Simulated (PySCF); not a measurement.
# C₆H₁₂NO+: runs on many settings

Aim: see how C₆H₁₂NO+ (`C#CC[N@H+](C)COC`) answers to the choice of functional, basis, grid and SCF options, and what happens with inputs that are wrong on purpose.

Computed with PySCF 2.14.0, with density-fitted response routines of our own, on a single molecule in the gas phase. Atoms are numbered from 0 throughout.

### Step 1. Starting geometry

20 atoms, charge 1, multiplicity 1; geometry from: GFN2-xTB.

Bonds of the start (Å): C0–C1 1.20, C1–C2 1.45, C2–N3 1.49, N3–C4 1.47, N3–C5 1.52, C5–O6 1.36, O6–C7 1.42, C0–H8 1.05, C2–H9 1.09, C2–H10 1.09, N3–H11 1.03, C4–H12 1.09, C4–H13 1.09, C4–H14 1.09, C5–H15 1.10, C5–H16 1.10, C7–H17 1.09, C7–H18 1.09, C7–H19 1.09.

### Step 2. TDDFT and polarisability: PBE0/def2-SVPD

What the job is given:

```
{"job": {"kind": "uv", "xc": "PBE0", "basis": "def2-SVPD", "nstates": 25, "ntriplets": 0, "tda": false, "scf": {"guess": "random", "max_cycle": 63}}, "charge": 1, "multiplicity": 1}
C      3.072410    -0.040159     1.961933
C      2.238989     0.472925     1.273732
C      1.215452     1.086044     0.449390
N      0.252107     0.064145    -0.044778
C      0.902094    -0.915629    -0.935157
C     -0.948697     0.689384    -0.742294
O     -1.867345    -0.262594    -1.068094
C     -2.850668    -0.567723    -0.083358
H      3.817359    -0.469847     2.566086
H      1.675738     1.579544    -0.411439
H      0.679195     1.836175     1.039046
H     -0.102543    -0.451924     0.769943
H      0.157149    -1.617019    -1.307810
H      1.350484    -0.397234    -1.780855
H      1.678521    -1.452947    -0.393876
H     -1.349894     1.469687    -0.079666
H     -0.575140     1.136443    -1.669949
H     -2.418282    -1.063259     0.790941
H     -3.381995     0.333829     0.229780
H     -3.550082    -1.245198    -0.566611
```

Method: TDDFT PBE0/def2-SVPD, vertical, gas phase, core orbitals frozen in the response.

Run with:

```bash
OMP_NUM_THREADS=1 python probes_run.py task.json out
```

The driver reads the jobs from task.json and runs them one after another.

The program printed:

```text
start from random orthonormal orbitals
final grid: 153912 points
cycle   1  E = -304.0546293868  dE = -2.657e+02  |g| = 1.129e+01  |ddm| = 1.213e+04
cycle   2  E = -214.8635845082  dE =  8.919e+01  |g| = 1.231e+01  |ddm| = 4.563e+02
cycle   3  E = -319.8491665186  dE = -1.050e+02  |g| = 8.418e+00  |ddm| = 4.610e+02
cycle   4  E = -332.4377609160  dE = -1.259e+01  |g| = 8.508e+00  |ddm| = 1.557e+02
cycle   5  E = -363.9620226561  dE = -3.152e+01  |g| = 1.771e+00  |ddm| = 8.277e+01
cycle   6  E = -364.3147209908  dE = -3.527e-01  |g| = 1.477e+00  |ddm| = 6.769e+00
cycle   7  E = -364.7996204143  dE = -4.849e-01  |g| = 2.982e-01  |ddm| = 2.521e+00
cycle   8  E = -364.8101252447  dE = -1.050e-02  |g| = 2.104e-01  |ddm| = 9.264e-01
cycle   9  E = -364.8191283844  dE = -9.003e-03  |g| = 7.763e-02  |ddm| = 3.222e-01
cycle  10  E = -364.8202806979  dE = -1.152e-03  |g| = 3.047e-02  |ddm| = 1.550e-01
cycle  11  E = -364.8205293029  dE = -2.486e-04  |g| = 8.854e-03  |ddm| = 7.477e-02
cycle  12  E = -364.8205479830  dE = -1.868e-05  |g| = 2.973e-03  |ddm| = 2.355e-02
cycle  13  E = -364.8205497843  dE = -1.801e-06  |g| = 1.018e-03  |ddm| = 6.458e-03
cycle  14  E = -364.8205499936  dE = -2.093e-07  |g| = 3.071e-04  |ddm| = 1.849e-03
cycle  15  E = -364.8205500156  dE = -2.207e-08  |g| = 6.327e-05  |ddm| = 5.299e-04
cycle  16  E = -364.8205500166  dE = -9.700e-10  |g| = 1.567e-05  |ddm| = 1.651e-04
converged SCF energy = -364.8205500166

Static polarisability (au): isotropic 78.032, principal 66.133 68.710 99.252

Singlet excitations
state   eV       nm        f      main configurations
  1   6.3116    196.4   0.00001   H->L 0.68, H->L+1 0.25
  2   6.8540    180.9   0.01715   H-1->L 0.46, H->L+2 0.27, H-1->L+1 0.09
  3   7.1762    172.8   0.00306   H-1->L+2 0.56, H-1->L+1 0.19, H-2->L+2 0.08
  4   7.4396    166.7   0.02462   H->L+1 0.54, H->L 0.22
  5   7.4776    165.8   0.01461   H-2->L 0.34, H-1->L 0.24, H-1->L+1 0.17
  6   7.7572    159.8   0.01236   H-2->L 0.51, H-1->L+1 0.20, H-1->L+2 0.09
  7   8.3602    148.3   0.01343   H->L+3 0.78
  8   8.3988    147.6   0.11872   H-2->L+1 0.51, H-1->L+1 0.14, H-1->L+3 0.11
  9   8.5824    144.5   0.00427   H-1->L+3 0.77, H-2->L+1 0.15
 10   8.6189    143.9   0.01532   H-3->L 0.41, H-1->L+4 0.18, H-2->L+2 0.15
 11   8.6448    143.4   0.00662   H-3->L 0.52, H-2->L+2 0.12, H-1->L+4 0.11
 12   8.7902    141.0   0.08153   H->L+5 0.51, H->L+2 0.20
 13   8.8445    140.2   0.00993   H->L+4 0.70
 14   8.8696    139.8   0.00298   H-2->L+2 0.38, H-1->L+4 0.26, H->L+4 0.09
 15   9.0370    137.2   0.00223   H-2->L+3 0.61, H-1->L+5 0.21
 16   9.0718    136.7   0.06113   H-1->L+5 0.35, H-2->L+3 0.16, H->L+5 0.12
 17   9.1585    135.4   0.03225   H->L+6 0.40, H-1->L+5 0.24, H-2->L+4 0.09
 18   9.1848    135.0   0.00716   H-2->L+4 0.32, H->L+6 0.29, H-1->L+4 0.17
 19   9.2868    133.5   0.06281   H-1->L+6 0.50, H-2->L+4 0.08
 20   9.4255    131.5   0.02211   H-1->L+7 0.52, H-2->L+7 0.26, H-2->L+4 0.10
 21   9.4451    131.3   0.00314   H-3->L+1 0.54, H->L+7 0.30
 22   9.4521    131.2   0.01230   H->L+7 0.45, H-3->L+1 0.35
 23   9.4876    130.7   0.02812   H-2->L+5 0.78
 24   9.6586    128.4   0.06993   H->L+8 0.40, H->L+9 0.15, H->L+5 0.11
 25   9.7362    127.3   0.05796   H-2->L+6 0.35, H->L+8 0.19
```

Wall time 92 s (1 thread of Arm Neoverse V2, shared host); peak memory 1 GiB.

Despite a poor start guess, the SCF converged in 16 cycles.

Frontier orbitals and where they lie:

```tsv
orbital	eV	atoms
HOMO−3	-13.96	O6 50 %, C7 17 %, C5 9 %
HOMO−2	-13.00	O6 44 %, C7 12 %, C1 10 %
HOMO−1	-12.54	C1 34 %, C0 33 %, O6 13 %
HOMO	-12.36	C0 42 %, C1 42 %, C2 7 %
LUMO	-4.22	C0 15 %, H11 14 %, C2 11 %
LUMO+1	-3.55	C0 21 %, C1 20 %, N3 13 %
LUMO+2	-3.27	C0 27 %, C1 23 %, C2 12 %
```

With each of the 25 states as a Gaussian band of 0.4 eV half-width at 1/e, the curve within the window shown has maxima at 166 nm (ε 2,000), 134 nm (ε 11,000) L/(mol cm). Beyond the last state computed it falls off for lack of states. The curve at chosen wavelengths:

nm, ε (L/mol/cm) and a bar:
```
      124       2930 ########
      128       8039 ######################
      131      10406 #############################
      135      10870 ##############################
      139      10124 ############################
      143       9485 ##########################
      146       8793 ########################
      150       6493 ##################
      154       3557 ##########
      157       2232 ######
      161       1861 #####
      165       2036 ######
      169       1929 #####
      172       1653 #####
      176       1281 ####
      180       1011 ###
      184        771 ##
      187        580 ##
      191        341 #
      195        168 
      198         88 
      202         32 
      206         10 
      210          3 
      213          1 
      217          0
```

Leading natural transition orbitals of singlet state 8: the hole lies on O6 56 %; H17 11 %; H18 8 %; the particle on C0, C1 about 14 % each; H11 13 %; N3 8 %.

Leading natural transition orbitals of singlet state 1: the hole lies on C0, C1 about 43 % each; the particle on C0 30 %; C1 23 %; H8 11 %.

Ground-state properties from the same run:

```tsv
property	computed
polarisability (Å³)	11.56
HOMO–LUMO gap (eV)	8.13
−ε(HOMO) (eV)	12.36
```

The fields below are evaluated on a grid from the run's orbitals.

Frontier orbitals at PBE0/def2-SVPD, with the share of their density that lies nearest to each atom:

```tsv
orbital	energy (eV)	lies on
HOMO	-12.36	C0, C1 about 43 % each
LUMO	-4.22	H11 23 %; C0 13 %; C1 8 %
```

ELF in a plane through or near 5 of the atoms.

Ten even steps from ' ' (0.00) to '@' (1.00):
```
                                                        
                                                        
                                                        
                      ..                                
                    ::@@@@..                            
                    ##@@@@==  ##@@++                    
            ......  ##@@@@--  @@@@%%    ..              
          ..--==----==**%%....@@@@%%                    
          ..--==--++==::==..::##%%++                    
          ..--==--==**==++++**..::++==--                
            ..::....::::::++++====##%%%%--              
                        ..::..::::**%%%%==              
                      ++##++..    ++%%**::              
                    --@@@@%%==    ..--::                
                    ::@@@@%%--..                        
                      ==**::                            
                                                        
                                                        
                                                        
                                                        
```
The map spans 13.9 Å across and 9.3 Å up, centred on the molecule. Atoms in the plane (x, y in Å): C2 (-1.4, 0.7), C5 (1.1, 0.2), H10 (-1.1, 1.8), H13 (-0.8, -1.8), H15 (1.2, 1.3).

On the surface of density 0.002 e/bohr³ the electrostatic potential runs from 2.65 V near O6 to 6.78 V near H11.

### Step 3. TDDFT and polarisability: B3LPY/3-21G

Settings changed since step 2:

```diff
@@ -1,2 +1,2 @@
-{"job": {"kind": "uv", "xc": "PBE0", "basis": "def2-SVPD", "nstates": 25, "ntriplets": 0, "tda": false, "scf": {"guess": "random", "max_cycle": 63}}, "charge": 1, "multiplicity": 1}
+{"job": {"kind": "uv", "xc": "B3LPY", "basis": "3-21G", "nstates": 3, "ntriplets": 5, "tda": true, "scf": {"conv": 1e-15, "max_cycle": 91}}, "charge": 1, "multiplicity": 1}
 C      3.072410    -0.040159     1.961933
```

Level: B3LPY/3-21G.

The program printed:

```text
KeyError: "LibXCFunctional: name 'B3LPY' not found."
```

Wall time 0.29 s (1 thread of Arm Neoverse V2, shared host).

Diagnosis: No functional is called B3LPY: the name is misspelt. Cure: type the name correctly.

### Step 4. TDDFT and polarisability: B3LYP/pcSseg-0

Settings changed since step 3:

```diff
@@ -1,2 +1,2 @@
-{"job": {"kind": "uv", "xc": "B3LPY", "basis": "3-21G", "nstates": 3, "ntriplets": 5, "tda": true, "scf": {"conv": 1e-15, "max_cycle": 91}}, "charge": 1, "multiplicity": 1}
+{"job": {"kind": "uv", "xc": "B3LYP", "basis": "pcSseg-0", "nstates": 25, "ntriplets": 5, "tda": false, "scf": {"guess": "atom", "aux": "def2-qzvpp-jkfit"}}, "charge": 1, "multiplicity": 1}
 C      3.072410    -0.040159     1.961933
```

With the program's defaults for keys left out, this is: TDDFT B3LYP/pcSseg-0, vertical, gas phase, core orbitals frozen in the response.

The program printed:

```text
final grid: 153912 points
cycle   1  E = -364.4646828309  dE =  2.430e+00  |g| = 9.463e-01  |ddm| = 4.582e+00
cycle   2  E = -364.4483922554  dE =  1.629e-02  |g| = 9.983e-01  |ddm| = 2.226e+00
cycle   3  E = -364.6700745268  dE = -2.217e-01  |g| = 2.622e-01  |ddm| = 1.338e+00
cycle   4  E = -364.6833324016  dE = -1.326e-02  |g| = 7.330e-02  |ddm| = 2.959e-01
cycle   5  E = -364.6843211155  dE = -9.887e-04  |g| = 4.087e-02  |ddm| = 9.508e-02
cycle   6  E = -364.6847063556  dE = -3.852e-04  |g| = 6.218e-03  |ddm| = 3.697e-02
cycle   7  E = -364.6847149497  dE = -8.594e-06  |g| = 1.613e-03  |ddm| = 7.390e-03
cycle   8  E = -364.6847155587  dE = -6.090e-07  |g| = 3.491e-04  |ddm| = 1.835e-03
cycle   9  E = -364.6847155819  dE = -2.323e-08  |g| = 1.082e-04  |ddm| = 3.459e-04
cycle  10  E = -364.6847155844  dE = -2.467e-09  |g| = 2.609e-05  |ddm| = 1.313e-04
cycle  11  E = -364.6847155845  dE = -1.559e-10  |g| = 9.061e-06  |ddm| = 3.563e-05
converged SCF energy = -364.6847155845

Static polarisability (au): isotropic 62.407, principal 50.179 53.978 83.064

Singlet excitations
state   eV       nm        f      main configurations
  1   6.4596    191.9   0.00006   H->L 0.86, H->L+1 0.11
  2   7.0338    176.3   0.03588   H-1->L 0.54, H->L+2 0.26, H-2->L 0.09
  3   7.4539    166.3   0.01444   H-2->L 0.36, H-1->L 0.22, H-1->L+1 0.19
  4   7.5064    165.2   0.00356   H-1->L+2 0.50, H-2->L+2 0.18, H-2->L 0.17
  5   7.7944    159.1   0.00594   H->L+1 0.75, H->L 0.11, H->L+2 0.09
  6   8.0009    155.0   0.00325   H-1->L+1 0.51, H-2->L 0.26, H-1->L+2 0.10
  7   8.2491    150.3   0.00200   H-3->L 0.93
  8   8.3918    147.7   0.11938   H-2->L+1 0.68, H-1->L+1 0.13
  9   8.6955    142.6   0.00647   H-2->L+2 0.59, H-1->L+2 0.28
 10   8.8533    140.0   0.00526   H->L+3 0.91
 11   8.9792    138.1   0.02386   H-1->L+3 0.84
 12   9.1029    136.2   0.01215   H-1->L+4 0.45, H-3->L+1 0.31, H-2->L+4 0.12
 13   9.1311    135.8   0.06118   H-3->L+1 0.60, H-1->L+4 0.19
 14   9.2566    133.9   0.05061   H->L+4 0.55, H->L+2 0.12
 15   9.3780    132.2   0.02345   H-2->L+3 0.70, H->L+4 0.17
 16   9.5080    130.4   0.01704   H-3->L+2 0.79
 17   9.5474    129.9   0.05157   H->L+5 0.54, H-3->L+2 0.12, H->L+4 0.11
 18   9.6348    128.7   0.00320   H-2->L+4 0.44, H-1->L+5 0.31, H-1->L+4 0.15
 19   9.7398    127.3   0.00852   H-1->L+5 0.59, H-2->L+4 0.31
 20   9.9621    124.5   0.00370   H-3->L+4 0.61, H-2->L+5 0.12
 21  10.0033    123.9   0.07307   H->L+6 0.20, H-2->L+5 0.19, H-3->L+3 0.19
 22  10.0273    123.6   0.01298   H-3->L+3 0.69, H-3->L+4 0.09
 23  10.0600    123.2   0.10938   H-1->L+6 0.34, H-2->L+5 0.23, H-3->L+4 0.13
 24  10.1467    122.2   0.09994   H->L+6 0.42, H-1->L+6 0.22, H-2->L+5 0.10
 25  10.2475    121.0   0.00515   H-1->L+7 0.48, H-2->L+5 0.14, H-2->L+6 0.11

Triplet excitations (Tamm-Dancoff, eV): 5.5838 5.9347 6.1997 7.0905 7.2477
```

Run time: 21 s. Hardware: 1 thread of Arm Neoverse V2, shared host; peak memory 0.67 GiB.

In short: HOMO -12.22 eV, LUMO -4.23 eV; lowest singlet 6.46 eV.

[end of part 1 of 2]
